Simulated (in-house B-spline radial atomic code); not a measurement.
# Ac⁴⁺: a fraction of an electron moved 4f → 6f

How does the r2SCAN0 energy of Ac⁴⁺ change when part of an electron is moved 4f → 6f?

Program: in-house B-spline radial atomic code version 1. Level of theory: scalar-relativistic (spin-free one-electron X2C) r2SCAN0, spin-polarised, spherical fractional occupations, Fermi nucleus, basis-set limit. These are calculated values, not measurements, unless marked.

## 1. The system

| Item | Value |
| --- | --- |
| element | actinium (Z = 89) |
| charge | +4 |
| electrons | 85 |
| configuration | [Xe] 4f14 5d10 6s2 6p5 |
| Hamiltonian | scalar-relativistic (X2C) |
| nucleus | Fermi, rms radius 5.670 fm |

Outer shells as boxes (Hund's rule):

[Xe] 4f14 5d10 6s2 6p5
```
[Xe] core
4f [↑↓][↑↓][↑↓][↑↓][↑↓][↑↓][↑↓]
5d [↑↓][↑↓][↑↓][↑↓][↑↓]
6s [↑↓]
6p [↑↓][↑↓][↑ ]
```

Where spins are not typed, each open shell is filled with up spins first.

## 2. The start, at fraction 0

Settings of the run:

```ini
Z = 89
electrons = 85.0
configuration = [Xe] 4f14 5d10 6s2 6p5
hamiltonian = x2c
method = r2scan0
spin_polarised = True
nucleus = fermi
rms_radius = 5.669742287528599
mass_number = 227
atomic_mass = 227.027750594
speed_of_light = 137.035999084
```

Main fields of the result record, rounded:

```text
{
  "status": "converged",
  "scf [iteration, energy, orbital gradient]": [
    [1, -25708.3296321, 0.223],
    [2, -25708.3496157, 0.00269],
    [3, -25708.3496431, 0.00132],
    [4, -25708.3496482, 0.000664],
    [5, -25708.3496498, 5.81e-05],
    [6, -25708.3496499, 1.13e-05],
    [7, -25708.3496499, 2.59e-06],
    [8, -25708.3496499, 4.38e-07]
  ],
  "energy [hartree]": {"total": -25708.3496499, "kinetic": 30965.6548632, "nuclear": -65799.5238017, "coulomb": 9580.81264459, "exact_exchange": -112.180758337, "xc": -343.112597703},
  "orbitals [hartree, bohr; first row names the columns]": [
    ["name", "occ", "eps", "<r>", "<r^2>", "<1/r>", "r_max"],
    ["1s up", 1.0, -3927.7132, 0.013411, 0.00025843, 132.37, 0.007557],
    ["1s down", 1.0, -3927.7106, 0.013411, 0.00025843, 132.37, 0.007557],
    ["2s up", 1.0, -728.44011, 0.059205, 0.0042256, 31.54, 0.050566],
    ["2s down", 1.0, -728.43951, 0.059205, 0.0042256, 31.54, 0.050566],
    ["2p up", 3.0, -616.38063, 0.054836, 0.0037014, 23.694, 0.042204],
    ["2p down", 3.0, -616.37883, 0.054836, 0.0037014, 23.694, 0.042204],
    ["3s up", 1.0, -183.80362, 0.15448, 0.027471, 11.193, 0.14359],
    ["3s down", 1.0, -183.80237, 0.15448, 0.027471, 11.193, 0.14359],
    ["3p up", 3.0, -152.05835, 0.15755, 0.028925, 9.1422, 0.14485],
    ["3p down", 3.0, -152.05658, 0.15755, 0.028925, 9.1421, 0.14485],
    ["3d up", 5.0, -121.0687, 0.1442, 0.024327, 8.3082, 0.11871],
    ["3d down", 5.0, -121.06745, 0.1442, 0.024326, 8.3082, 0.11871],
    ["4s up", 1.0, -47.289049, 0.33752, 0.12869, 4.6838, 0.3209],
    ["4s down", 1.0, -47.286134, 0.33752, 0.1287, 4.6836, 0.32091],
    ["4p up", 3.0, -36.767049, 0.36058, 0.14782, 3.9622, 0.33985],
    ["4p down", 3.0, -36.763932, 0.36058, 0.14782, 3.9621, 0.33986],
    ["4d up", 5.0, -25.061719, 0.37701, 0.16375, 3.5205, 0.34487],
    ["4d down", 5.0, -25.059137, 0.37699, 0.16373, 3.5206, 0.34488],
    ["5s up", 1.0, -11.314786, 0.71716, 0.5748, 2.0042, 0.67637],
    ["5s down", 1.0, -11.307099, 0.71743, 0.5752, 2.0032, 0.67653],
    ["5p up", 3.0, -8.0934168, 0.80291, 0.72356, 1.6938, 0.74677],
    ["5p down", 3.0, -8.0872257, 0.80305, 0.72365, 1.693, 0.74705],
    ["4f up", 7.0, -12.726275, 0.37888, 0.16883, 3.1512, 0.30295],
    ["4f down", 7.0, -12.723794, 0.37885, 0.1688, 3.1514, 0.30295],
    ["5d up", 5.0, -4.3869292, 0.95987, 1.0475, 1.3739, 0.8565],
    ["5d down", 5.0, -4.3797535, 0.9577, 1.042, 1.3763, 0.85637],
    ["6s up", 1.0, -2.8572396, 1.5837, 2.7914, 0.84084, 1.4644],
    ["6s down", 1.0, -2.8023037, 1.5797, 2.7799, 0.84524, 1.4599],
    ["6p up", 3.0, -2.0241339, 1.8626, 3.8638, 0.69249, 1.709],
    ["6p down", 2.0, -1.9457209, 1.8718, 3.9059, 0.68941, 1.7114]
  ],
  "sum_r [bohr^k]": {"-1": 775.8236, "1": 43.41832, "2": 46.56179}
}
```

Run time: 0.45 s. Hardware: 1 thread, shared host.

Meta-GGA runs start from a PBE run whose iterations are not counted.

## 3. 0.125 electron moved 4f → 6f

Settings: those of step 2 with these lines changed.

```diff
@@ -2,3 +2,3 @@
 electrons = 85.0
-configuration = [Xe] 4f14 5d10 6s2 6p5
+configuration = [Xe] 4f13.875 5d10 6s2 6p5 6f0.125
 hamiltonian = x2c
```

Results of the run:

```text
{
  "status": "converged",
  "iterations": 8,
  "energy [hartree]": {"total": -25706.8135516, "kinetic": 30964.4490047, "nuclear": -65785.6543926, "coulomb": 9569.3843349, "exact_exchange": -112.078185307, "xc": -342.914313291},
  "orbitals [hartree, bohr; first row names the columns]": [
    ["name", "occ", "eps", "<r>"],
    ["1s up", 1.0, -3927.872, 0.013411],
    ["1s down", 1.0, -3927.8694, 0.013411],
    ["2s up", 1.0, -728.60875, 0.059206],
    ["2s down", 1.0, -728.60793, 0.059206],
    ["2p up", 3.0, -616.5484, 0.054836],
    ["2p down", 3.0, -616.54634, 0.054836],
    ["3s up", 1.0, -183.98636, 0.15448],
    ["3s down", 1.0, -183.97774, 0.15447],
    ["3p up", 3.0, -152.24096, 0.15755],
    ["3p down", 3.0, -152.23123, 0.15754],
    ["3d up", 5.0, -121.25052, 0.1442],
    ["3d down", 5.0, -121.24225, 0.1442],
    ["4s up", 1.0, -47.450444, 0.3374],
    ["4s down", 1.0, -47.436216, 0.33742],
    ["4p up", 3.0, -36.92309, 0.36041],
    ["4p down", 3.0, -36.908876, 0.36043],
    ["4d up", 5.0, -25.214298, 0.37673],
    ["4d down", 5.0, -25.199588, 0.37674],
    ["5s up", 1.0, -11.409738, 0.71607],
    ["5s down", 1.0, -11.39899, 0.71643],
    ["5p up", 3.0, -8.1790041, 0.80128],
    ["5p down", 3.0, -8.170582, 0.80152],
    ["4f up", 7.0, -12.881173, 0.37826],
    ["4f down", 6.875, -12.857788, 0.37833],
    ["5d up", 5.0, -4.4597315, 0.9564],
    ["5d down", 5.0, -4.4509021, 0.95442],
    ["6s up", 1.0, -2.9010103, 1.5762],
    ["6s down", 1.0, -2.8451236, 1.573],
    ["6p up", 3.0, -2.0597955, 1.8516],
    ["6p down", 2.0, -1.9805971, 1.8604],
    ["6f up", 0.125, -0.51716593, 4.769]
  ],
  "sum_r [bohr^k]": {"-1": 775.6683, "1": 43.84011, "2": 49.32489},
  "energy_minus_base [hartree]": 1.53609824
}
```

Run time: 0.45 s. Hardware: 1 thread, shared host.

energy_minus_base is the energy less that of the reference run.

## 4. 0.25 electron moved 4f → 6f

Settings: those of step 3 with these lines changed.

```diff
@@ -2,3 +2,3 @@
 electrons = 85.0
-configuration = [Xe] 4f13.875 5d10 6s2 6p5 6f0.125
+configuration = [Xe] 4f13.75 5d10 6s2 6p5 6f0.25
 hamiltonian = x2c
```

Results of the run:

```text
{
  "status": "converged",
  "iterations": 9,
  "energy [hartree]": {"total": -25705.2638599, "kinetic": 30963.2307172, "nuclear": -65771.8123953, "coulomb": 9558.01303626, "exact_exchange": -111.976917853, "xc": -342.71830018},
  "orbitals [hartree, bohr; first row names the columns]": [
    ["name", "occ", "eps", "<r>"],
    ["1s up", 1.0, -3928.0305, 0.013411],
    ["1s down", 1.0, -3928.0278, 0.013411],
    ["2s up", 1.0, -728.77712, 0.059206],
    ["2s down", 1.0, -728.77607, 0.059206],
    ["2p up", 3.0, -616.71589, 0.054837],
    ["2p down", 3.0, -616.71357, 0.054837],
    ["3s up", 1.0, -184.16884, 0.15448],
    ["3s down", 1.0, -184.15279, 0.15447],
    ["3p up", 3.0, -152.42331, 0.15755],
    ["3p down", 3.0, -152.40556, 0.15754],
    ["3d up", 5.0, -121.43208, 0.1442],
    ["3d down", 5.0, -121.41675, 0.14419],
    ["4s up", 1.0, -47.611362, 0.33729],
    ["4s down", 1.0, -47.585775, 0.33731],
    ["4p up", 3.0, -37.078632, 0.36024],
    ["4p down", 3.0, -37.053279, 0.36027],
    ["4d up", 5.0, -25.366382, 0.37645],
    ["4d down", 5.0, -25.339499, 0.37649],
    ["5s up", 1.0, -11.504021, 0.71499],
    ["5s down", 1.0, -11.490199, 0.71544],
    ["5p up", 3.0, -8.2639341, 0.79966],
    ["5p down", 3.0, -8.2532608, 0.80001],
    ["4f up", 7.0, -13.035666, 0.37764],
    ["4f down", 6.75, -12.991283, 0.37782],
    ["5d up", 5.0, -4.5319299, 0.95297],
    ["5d down", 5.0, -4.521422, 0.95117],
    ["6s up", 1.0, -2.9440518, 1.5689],
    ["6s down", 1.0, -2.8872032, 1.5663],
    ["6p up", 3.0, -2.0948076, 1.8408],
    ["6p down", 2.0, -2.0147548, 1.8493],
    ["6f up", 0.25, -0.53595713, 4.6588]
  ],
  "sum_r [bohr^k]": {"-1": 775.5133, "1": 44.2363, "2": 51.80426},
  "energy_minus_base [hartree]": 3.08579001
}
```

Wall time 0.49 s (1 thread, shared host).

## 5. 0.375 electron moved 4f → 6f

Settings: those of step 4 with these lines changed.

```diff
@@ -2,3 +2,3 @@
 electrons = 85.0
-configuration = [Xe] 4f13.75 5d10 6s2 6p5 6f0.25
+configuration = [Xe] 4f13.625 5d10 6s2 6p5 6f0.375
 hamiltonian = x2c
```

Results of the run:

```text
{
  "status": "converged",
  "iterations": 9,
  "energy [hartree]": {"total": -25703.6995902, "kinetic": 30961.9980159, "nuclear": -65757.9769399, "coulomb": 9546.6797218, "exact_exchange": -111.876945695, "xc": -342.52344231},
  "orbitals [hartree, bohr; first row names the columns]": [
    ["name", "occ", "eps", "<r>"],
    ["1s up", 1.0, -3928.189, 0.013411],
    ["1s down", 1.0, -3928.1862, 0.013411],
    ["2s up", 1.0, -728.94545, 0.059206],
    ["2s down", 1.0, -728.94417, 0.059206],
    ["2p up", 3.0, -616.88334, 0.054837],
    ["2p down", 3.0, -616.88076, 0.054837],
    ["3s up", 1.0, -184.35129, 0.15448],
    ["3s down", 1.0, -184.32778, 0.15447],
    ["3p up", 3.0, -152.60563, 0.15755],
    ["3p down", 3.0, -152.57981, 0.15754],
    ["3d up", 5.0, -121.61362, 0.14421],
    ["3d down", 5.0, -121.59118, 0.14419],
    ["4s up", 1.0, -47.772029, 0.33718],
    ["4s down", 1.0, -47.735034, 0.33721],
    ["4p up", 3.0, -37.2339, 0.36007],
    ["4p down", 3.0, -37.197364, 0.36012],
    ["4d up", 5.0, -25.518196, 0.37616],
    ["4d down", 5.0, -25.479095, 0.37623],
    ["5s up", 1.0, -11.597853, 0.71391],
    ["5s down", 1.0, -11.580946, 0.71445],
    ["5p up", 3.0, -8.3484206, 0.79806],
    ["5p down", 3.0, -8.3354796, 0.7985],
    ["4f up", 7.0, -13.189977, 0.37703],
    ["4f down", 6.625, -13.124505, 0.37731],
    ["5d up", 5.0, -4.6037339, 0.94959],
    ["5d down", 5.0, -4.5915261, 0.94797],
    ["6s up", 1.0, -2.9865443, 1.5619],
    ["6s down", 1.0, -2.9287356, 1.5597],
    ["6p up", 3.0, -2.129328, 1.8302],
    ["6p down", 2.0, -2.0483894, 1.8384],
    ["6f up", 0.375, -0.55119051, 4.564]
  ],
  "sum_r [bohr^k]": {"-1": 775.3583, "1": 44.61275, "2": 54.07176},
  "energy_minus_base [hartree]": 4.65005963
}
```

It took 0.49 s on 1 thread, shared host.

## 6. 0.5 electron moved 4f → 6f

Settings: those of step 5 with these lines changed.

```diff
@@ -2,3 +2,3 @@
 electrons = 85.0
-configuration = [Xe] 4f13.625 5d10 6s2 6p5 6f0.375
+configuration = [Xe] 4f13.5 5d10 6s2 6p5 6f0.5
 hamiltonian = x2c
```

Results of the run:

```text
{
  "status": "converged",
  "iterations": 9,
  "energy [hartree]": {"total": -25702.1204724, "kinetic": 30960.7511299, "nuclear": -65744.1430384, "coulomb": 9535.37918114, "exact_exchange": -111.778284989, "xc": -342.329460009},
  "orbitals [hartree, bohr; first row names the columns]": [
    ["name", "occ", "eps", "<r>"],
    ["1s up", 1.0, -3928.3474, 0.013411],
    ["1s down", 1.0, -3928.3446, 0.013411],
    ["2s up", 1.0, -729.1138, 0.059207],
    ["2s down", 1.0, -729.11229, 0.059207],
    ["2p up", 3.0, -617.0508, 0.054838],
    ["2p down", 3.0, -617.04796, 0.054838],
    ["3s up", 1.0, -184.53378, 0.15448],
    ["3s down", 1.0, -184.50274, 0.15447],
    ["3p up", 3.0, -152.78798, 0.15755],
    ["3p down", 3.0, -152.75404, 0.15753],
    ["3d up", 5.0, -121.7952, 0.14421],
    ["3d down", 5.0, -121.7656, 0.14418],
    ["4s up", 1.0, -47.932505, 0.33706],
    ["4s down", 1.0, -47.884057, 0.3371],
    ["4p up", 3.0, -37.388957, 0.3599],
    ["4p down", 3.0, -37.341193, 0.35996],
    ["4d up", 5.0, -25.669804, 0.37588],
    ["4d down", 5.0, -25.618437, 0.37598],
    ["5s up", 1.0, -11.691299, 0.71283],
    ["5s down", 1.0, -11.671295, 0.71347],
    ["5p up", 3.0, -8.4325278, 0.79646],
    ["5p down", 3.0, -8.417304, 0.797],
    ["4f up", 7.0, -13.344169, 0.37642],
    ["4f down", 6.5, -13.257515, 0.3768],
    ["5d up", 5.0, -4.6752066, 0.94623],
    ["5d down", 5.0, -4.6612789, 0.9448],
    ["6s up", 1.0, -3.0285479, 1.555],
    ["6s down", 1.0, -2.9697822, 1.5532],
    ["6p up", 3.0, -2.1634147, 1.8199],
    ["6p down", 2.0, -2.0815632, 1.8278],
    ["6f up", 0.5, -0.56476913, 4.478]
  ],
  "sum_r [bohr^k]": {"-1": 775.2034, "1": 44.9719, "2": 56.15864},
  "energy_minus_base [hartree]": 6.22917751
}
```

Run time: 0.49 s. Hardware: 1 thread, shared host.

[end of part 1 of 2]
